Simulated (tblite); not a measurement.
# C3H10BClP2: the cost of one run

Computed with tblite 0.8.0 and PySCF 2.14.0, with density-fitted response routines of our own, on a single molecule in the gas phase. Atoms count from 0, in the outputs and in this text.

## (1) The starting structure

17 atoms, charge 0, multiplicity 1; geometry from: force field or distance geometry start.

Bonds of the start (Å): C0–C1 1.31, C1–C2 1.49, C1–B3 1.56, B3–P4 1.93, B3–P5 1.89, B3–Cl6 1.88, C0–H7 1.07, C0–H8 1.10, C2–H9 1.13, C2–H10 1.10, C2–H11 1.11, P4–H12 1.44, P4–H13 1.43, P5–H14 1.42, P5–H15 1.38, P5–H16 1.43.

## (2) Optimising the geometry with GFN2-xTB

Job settings and geometry (Å):

```
{"job": {"kind": "relax", "xc": "GFN2-xTB", "basis": "xTB"}, "charge": 0, "multiplicity": 1}
C     -0.589400    -1.412000    -1.169200
C     -0.680300    -0.348500    -0.403700
C     -1.812500     0.589500    -0.613900
B      0.321300     0.019400     0.737300
P      0.740700     1.902400     0.718300
P      1.971400    -0.893300     0.603300
Cl    -0.508700    -0.460500     2.351400
H      0.167400    -2.166200    -1.123600
H     -1.367100    -1.541600    -1.929100
H     -2.774200     0.022000    -0.472200
H     -1.814800     1.345500     0.188100
H     -1.770100     1.091500    -1.600000
H      0.993400     2.398100    -0.607200
H     -0.150300     2.717300     1.477200
H      2.208500    -1.545900     1.840300
H      2.048100    -1.780100    -0.453100
H      3.009600     0.074300     0.446300
```

Run with:

```sh
$ OMP_NUM_THREADS=1 python probes_run.py task.json out
```

The driver reads the jobs from task.json and runs them one after another.

Q: Estimate the wall time of this first job on 1 thread of Arm Neoverse N1, shared host.

About 2.6 s.
